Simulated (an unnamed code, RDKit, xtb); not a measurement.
# Isomers of C2H4F2OSi, a sample narrowed down, part 2 of 2

Which of a sample of isomers of C2H4F2OSi is the most stable in the gas at 298.15 K, and what are its properties? The sample is small against all isomers, and the most stable one of this formula need not be in it.

xtb, the unnamed code and PySCF; isolated molecules. Earlier steps stand in the parts before.

## (6) The relaxed candidates

```csv
label,spin,r2SCAN-D4/def2-SVP (kcal/mol),"r2SCAN-D4/def2-SVP, relaxed (kcal/mol)",time
c596c,singlet,0.0,0.0,50 s
c627c,singlet,51.7,51.1,27 s
c596ct,triplet,97.6,57.5,2.4 min
```

c596c: Bond lengths: C1–C2 1.335 Å, C2–O5 1.369 Å, F3–Si6 1.611 Å, F4–Si6 1.607 Å, O5–Si6 1.644 Å, C1–H7 1.093 Å, C1–H8 1.091 Å, C2–H9 1.095 Å, Si6–H10 1.465 Å. Some angles: C1–C2–O5 125.8°, C2–O5–Si6 130.6°, F3–Si6–F4 106.0°, F3–Si6–O5 111.0°, F4–Si6–O5 110.2°, C1–C2–H9 123.0°, O5–C2–H9 111.2°, C2–C1–H7 122.4°, C2–C1–H8 119.1°, F3–Si6–H10 110.7°.

c627c: Bond lengths: C1–C2 1.338 Å, C1–F3 1.348 Å, C2–O5 1.353 Å, F4–Si6 1.617 Å, O5–Si6 1.671 Å, C1–H7 1.091 Å, C2–H8 1.094 Å, Si6–H9 1.481 Å, Si6–H10 1.479 Å. Some angles: C1–C2–O5 125.5°, C2–C1–F3 120.6°, C2–O5–Si6 131.2°, F4–Si6–O5 110.6°, C1–C2–H8 120.1°, O5–C2–H8 114.4°, C2–C1–H7 124.9°, F3–C1–H7 114.5°, F4–Si6–H9 109.1°, F4–Si6–H10 108.0°.

c596ct: Bond lengths: C1–C2 1.453 Å, C2–O5 1.382 Å, F3–Si6 1.610 Å, F4–Si6 1.611 Å, O5–Si6 1.645 Å, C1–H7 1.100 Å, C1–H8 1.098 Å, C2–H9 1.094 Å, Si6–H10 1.466 Å. Some angles: C1–C2–O5 120.3°, C2–O5–Si6 127.5°, F3–Si6–F4 105.9°, F3–Si6–O5 110.6°, F4–Si6–O5 110.9°, C1–C2–H9 124.3°, O5–C2–H9 112.6°, C2–C1–H7 121.7°, C2–C1–H8 121.6°, F3–Si6–H10 110.9°.

## (7) Are they minima? Harmonic frequencies

The lowest few in one piece go on as finalists. Harmonic vibrations at r2SCAN-D4/def2-SVP test each finalist and give the zero-point energy and the thermal terms. The first, c596c:

Contents of input.yaml:

```yaml
crystal:
  periodic: [false, false, false]
  atoms:
    - symbol: C
      position_ang: [0.377896, 2.157888, -1.492572]
    - symbol: C
      position_ang: [1.019859, 1.934125, -0.343069]
    - symbol: F
      position_ang: [-1.777146, 3.500571, 0.538180]
    - symbol: F
      position_ang: [-1.850258, 1.037657, 1.270423]
    - symbol: O
      position_ang: [0.530389, 2.184934, 0.910350]
    - symbol: Si
      position_ang: [-1.013142, 2.400237, 1.432987]
    - symbol: H
      position_ang: [-0.627979, 2.585236, -1.528253]
    - symbol: H
      position_ang: [0.876501, 1.919754, -2.433752]
    - symbol: H
      position_ang: [2.036763, 1.530291, -0.297372]
    - symbol: H
      position_ang: [-0.963317, 2.817933, 2.836604]
basis:
  gaussian: {orbitals: def2-SVP}
magnetization: {spin_polarized: false, initial_magnetization: 0}
hamiltonian: {xc: r2scan, dispersion: d4}
scf: {lower_state_search: "off"}
phonons: {}
```

Command:

```console
$ dft run input.yaml --threads 2 --pin off --max-ram 4350MiB --events-out events.jsonl --progress --plain --runs-dir runs
```

Standard output, cut to the lines that bear on the results:

```text
Warning: RAYON_NUM_THREADS=2 ignored (pool sized by the plan → 2); use --threads N
Functional definition: r2SCAN
  name "r2SCAN"
[...]
1183 factors; their error is unknown
[...]
mean field -17485.99027538 eV, -642.5982901904 hartree, gradient 3.7e-6 eV, S^2 0.000000; 0 other end points of the search recorded, 0 dependent functions left out
[...]
reference -17485.99028471 eV, -642.5982905332 hartree; 28, 28 occupied and 80, 80 virtual orbitals, 1183 factors
[...]
1183 factors; their error is unknown
mean field -17485.99008755 eV, -642.5982832875 hartree, gradient 1.1e-6 eV, S^2 0.000000; 0 other end points of the search recorded, 0 dependent functions left out
[...]
reference -17485.99009688 eV, -642.5982836304 hartree; 28, 28 occupied and 80, 80 virtual orbitals, 1183 factors
[...]
1183 factors; their error is unknown
[...]
Atom 3 at    -1.850258     1.037657     1.270423 Å, force     0.000137    -0.000040    -0.000100 eV/Å
Atom 4 at     0.530389     2.184934     0.910350 Å, force    -0.000305     0.000604     0.001123 eV/Å
Atom 5 at    -1.013142     2.400237     1.432987 Å, force    -0.001261     0.000546    -0.000227 eV/Å
Atom 6 at    -0.627979     2.585236    -1.528253 Å, force    -0.000327     0.000262    -0.000027 eV/Å
Atom 7 at     0.876501     1.919754    -2.433752 Å, force     0.000163    -0.000133     0.000104 eV/Å
Atom 8 at     2.036763     1.530291    -0.297372 Å, force     0.000883    -0.000359    -0.000752 eV/Å
Atom 9 at    -0.963317     2.817933     2.836604 Å, force    -0.000143     0.000064     0.000306 eV/Å
Dipole moment:     0.211910     0.018725     0.049357 e Å
Vibrations: 42.78 88.68 132.77 291.12 296.13 388.04 555.81 715.22 737.31 825.22 833.53 854.52 923.81 973.42 985.50 1010.37 1229.15 1348.72 1399.52 1697.51 2381.55 3162.77 3190.75 3274.59 cm⁻¹, zero-point energy 1.694789 eV
Checks for a lower state left out: stability, starts, cluster_reference, orbital_swaps, neighbouring_geometries, increment
```

Run time: 2 min. Hardware: 2 threads of Intel Xeon at 2.70GHz, shared host.

## (8) Zero-point energy and free-energy terms

At 298.15 K and 1 atm, ideal gas, rigid rotor and harmonic oscillator:

```csv
label,SMILES,spin,point group,lowest mode (cm⁻¹),zero-point (kcal/mol),G − E (kcal/mol)
c596c,C=CO[SiH](F)F,singlet,C1,43,39.1,18.4
c627c,F/C=C\O[SiH2]F,singlet,C1,62,37.9,17.5
c596ct,C=CO[SiH](F)F,triplet,C1,45,36.1,14.4
```

Chiral structures get −RT ln 2 for their mirror image.

## (9) The final energy

Single points at CCSD(T)/def2-SVP + MP2/def2-TZVPP - MP2/def2-SVP on the refined geometries decide the order.

c596c, CCSD(T)/def2-SVP:

Changes to input.yaml since step 7:

```diff
@@ -24,6 +24,6 @@
 basis:
-  gaussian: {orbitals: def2-SVP}
-magnetization: {spin_polarized: false, initial_magnetization: 0}
-hamiltonian: {xc: r2scan, dispersion: d4}
-scf: {lower_state_search: "off"}
-phonons: {}
+  gaussian:
+    orbitals: def2-SVP
+correlation:
+  method: ccsd_t
+  frozen_orbitals: {C: 1, H: 0, Si: 5, O: 1, F: 1}
```

Command:

```console
$ dft run input.yaml --threads 2 --pin off --max-ram 4350MiB --events-out events.jsonl --progress --plain --runs-dir runs
```

Standard output, cut to the lines that bear on the results:

```text
Warning: RAYON_NUM_THREADS=2 ignored (pool sized by the plan → 2); use --threads N
Functional definition: HF
  name "HF"
[...]
1048 factors; integrals over basis functions are off by at most 1.3e-3 eV
[...]
mean field -17429.25782812 eV, -640.5134112080 hartree, gradient 9.7e-7 eV, S^2 0.000000; 0 other end points of the search recorded, 0 dependent functions left out
10 core orbitals not correlated: weight in the atoms' cores, before any rotation towards them, 1.000 or more for the frozen orbitals, at most 0.000 for the correlated occupied ones
reference -17429.25782812 eV, -640.5134112080 hartree; 18, 18 occupied and 80, 80 virtual orbitals, 1048 factors
second order -24.67514706 eV of doubles, -0.00000000 eV of singles
cycle   1  -24.90711093 eV  change   -2.3e-1 eV  update   1.1e-1
[...]
cycle   9  -25.64291504 eV  change   -1.2e-5 eV  update   2.2e-5
perturbative correction -0.61139044 eV, -0.0224681844 hartree
Total energy: -17455.51213360 eV, -641.4782391388 hartree
```

Wall time 13 s (2 threads of Intel Xeon at 2.70GHz, shared host).

## (10) c596c at MP2/def2-TZVPP

Contents of input.yaml:

```yaml
crystal:
  periodic: [false, false, false]
  atoms:
    - {symbol: C, position_ang: [0.377896, 2.157888, -1.492572]}
    - {symbol: C, position_ang: [1.019859, 1.934125, -0.343069]}
    - {symbol: F, position_ang: [-1.777146, 3.500571, 0.538180]}
    - {symbol: F, position_ang: [-1.850258, 1.037657, 1.270423]}
    - {symbol: O, position_ang: [0.530389, 2.184934, 0.910350]}
    - {symbol: Si, position_ang: [-1.013142, 2.400237, 1.432987]}
    - {symbol: H, position_ang: [-0.627979, 2.585236, -1.528253]}
    - {symbol: H, position_ang: [0.876501, 1.919754, -2.433752]}
    - {symbol: H, position_ang: [2.036763, 1.530291, -0.297372]}
    - {symbol: H, position_ang: [-0.963317, 2.817933, 2.836604]}
basis:
  gaussian: {orbitals: def2-TZVPP}
correlation: {method: mp2, frozen_orbitals: {C: 1, H: 0, Si: 5, O: 1, F: 1}}
```

Command:

```console
$ dft run input.yaml --threads 2 --pin off --max-ram 4350MiB --events-out events.jsonl --progress --plain --runs-dir runs
```

Standard output:

```text
Warning: RAYON_NUM_THREADS=2 ignored (pool sized by the plan → 2); use --threads N
[... 2 set-up lines as earlier in the session ...]
  exchange = exact_x
  correlation = 0
1555 factors; integrals over basis functions are off by at most 9.3e-4 eV
mean field evaluation 1: about -17439.7248 eV, gradient 4.7e1 eV
mean field evaluation 2: about -17440.0274 eV, gradient 4.8e1 eV
mean field evaluation 4: about -17444.3343 eV, gradient 4.0e0 eV
mean field evaluation 8: about -17444.4025 eV, gradient 2.7e-1 eV
mean field -17444.40288115 eV, -641.0699816414 hartree, gradient 8.9e-6 eV, S^2 0.000000; 0 other end points of the search recorded, 0 dependent functions left out
10 core orbitals not correlated: weight in the atoms' cores, before any rotation towards them, 1.000 or more for the frozen orbitals, at most 0.000 for the correlated occupied ones
reference -17444.40288115 eV, -641.0699816414 hartree; 18, 18 occupied and 225, 225 virtual orbitals, 1555 factors
second order -31.77868593 eV of doubles, -0.00000000 eV of singles
Total energy: -17476.18156708 eV, -642.2378268089 hartree
```

Run time: 6.9 s. Hardware: 2 threads of Intel Xeon at 2.70GHz, shared host; peak memory 0.64 GiB.

## (11) c627c at CCSD(T)/def2-SVP

Contents of input.yaml:

```yaml
crystal:
  periodic: [false, false, false]
  atoms:
    - {symbol: C, position_ang: [-1.498386, -0.976323, -0.548505]}
    - {symbol: C, position_ang: [-0.706094, -0.115367, -1.196550]}
    - {symbol: F, position_ang: [-1.149157, -1.452224, 0.662976]}
    - {symbol: F, position_ang: [0.610880, 0.424878, 1.960944]}
    - {symbol: O, position_ang: [0.472484, 0.367091, -0.738458]}
    - {symbol: Si, position_ang: [1.374278, -0.031152, 0.610427]}
    - {symbol: H, position_ang: [-2.454585, -1.347274, -0.921534]}
    - {symbol: H, position_ang: [-0.999763, 0.268252, -2.177721]}
    - {symbol: H, position_ang: [1.647863, -1.485506, 0.674907]}
    - {symbol: H, position_ang: [2.594497, 0.793675, 0.474371]}
basis:
  gaussian: {orbitals: def2-SVP}
magnetization: {spin_polarized: false, initial_magnetization: 0}
correlation: {method: ccsd_t, frozen_orbitals: {C: 1, H: 0, Si: 5, O: 1, F: 1}}
```

Command:

```console
$ dft run input.yaml --threads 2 --pin off --max-ram 4350MiB --events-out events.jsonl --progress --plain --runs-dir runs
```

Standard output, cut to the lines that bear on the results:

```text
Warning: RAYON_NUM_THREADS=2 ignored (pool sized by the plan → 2); use --threads N
[... 2 set-up lines as earlier in the session ...]
[...]
1049 factors; integrals over basis functions are off by at most 1.1e-3 eV
[...]
mean field -17426.90743112 eV, -640.4270357114 hartree, gradient 9.3e-7 eV, S^2 0.000000; 0 other end points of the search recorded, 0 dependent functions left out
10 core orbitals not correlated: weight in the atoms' cores, before any rotation towards them, 1.000 or more for the frozen orbitals, at most 0.000 for the correlated occupied ones
reference -17426.90743112 eV, -640.4270357114 hartree; 18, 18 occupied and 80, 80 virtual orbitals, 1049 factors
second order -24.60941939 eV of doubles, -0.00000000 eV of singles
cycle   1  -24.89170879 eV  change   -2.8e-1 eV  update   1.2e-1
[...]
cycle   9  -25.66640782 eV  change   -2.4e-5 eV  update   3.0e-5
perturbative correction -0.63439307 eV, -0.0233135152 hartree
Total energy: -17453.20823200 eV, -641.3935723167 hartree
```

Run time: 13 s. Hardware: 2 threads of Intel Xeon at 2.70GHz, shared host.

## (12) Free energies and the winner

Energies in kcal/mol from c596c; G adds the thermal terms to the CCSD(T)/def2-SVP + MP2/def2-TZVPP - MP2/def2-SVP energy. The columns left of the relaxed level are at the tight-binding geometries.

```csv
label,SMILES,spin,r2SCAN-D4/def2-SVP,"r2SCAN-D4/def2-SVP, relaxed",HF/def2-SVP,MP2/def2-SVP,CCSD(T)/def2-SVP + MP2/def2-TZVPP - MP2/def2-SVP,G,share at equilibrium,T1
c596c,C=CO[SiH](F)F,singlet,0.0,0.0,0.0,0.0,0.0,0.0,100.0 %,0.012
c627c,F/C=C\O[SiH2]F,singlet,51.7,51.1,54.2,55.7,58.9,58.1,< 0.1 %,0.013
c596ct,C=CO[SiH](F)F,triplet,97.6,57.5,43.9,69.0,68.7,64.8,< 0.1 %,0.014
```

Lowest found: c596c, `C=CO[SiH](F)F`, a singlet of point group C1. Bond lengths: C1–C2 1.335 Å, C2–O5 1.369 Å, F3–Si6 1.611 Å, F4–Si6 1.607 Å, O5–Si6 1.644 Å, C1–H7 1.093 Å, C1–H8 1.091 Å, C2–H9 1.095 Å, Si6–H10 1.465 Å. Some angles: C1–C2–O5 125.8°, C2–O5–Si6 130.6°, F3–Si6–F4 106.0°, F3–Si6–O5 111.0°, F4–Si6–O5 110.2°, C1–C2–H9 123.0°, O5–C2–H9 111.2°, C2–C1–H7 122.4°, C2–C1–H8 119.1°, F3–Si6–H10 110.7°.

```xyz
10

C     0.3779    2.1579   -1.4926
C     1.0199    1.9341   -0.3431
F    -1.7771    3.5006    0.5382
F    -1.8503    1.0377    1.2704
O     0.5304    2.1849    0.9103
Si   -1.0131    2.4002    1.4330
H    -0.6280    2.5852   -1.5283
H     0.8765    1.9198   -2.4338
H     2.0368    1.5303   -0.2974
H    -0.9633    2.8179    2.8366
```

## (13) What came out

What follows sums up all 2 parts.

| quantity | value |
| --- | --- |
| lowest structure found | C=CO[SiH](F)F, singlet, C1 |
| next finalist | F/C=C\O[SiH2]F, singlet, 58.1 kcal/mol higher in G |
| share at equilibrium, among the finalists | 100.0 % |
| funnel | 13 starts, 12 minima at GFN2-xTB, 6 screening runs, 3 relaxed, 3 ranked |
| harmonic wavenumbers, lowest and highest (r2SCAN-D4/def2-SVP) | 43 and 3275 cm⁻¹ |
| rotational constants, same geometry | 0.1485, 0.07103, 0.0642 cm⁻¹ |

What this shows: The search ends on `C=CO[SiH](F)F`. Among the finalists first place is clear (58.1 kcal/mol); structures outside the list aren't covered. r2SCAN-D4/def2-SVP, r2SCAN-D4/def2-SVP, relaxed, HF/def2-SVP and MP2/def2-SVP already put its bonding pattern lowest among the structures in one piece. 2 minima inside the window were never screened. Lowest found is not proven lowest: the search is finite, and each finalist counts with one conformer. Only 4 drawn patterns were tried, so whole families of isomers are missing, and the result ranks this sample alone. The lowest isomer need not be the one that is made and kept in a bottle, which depends on barriers.
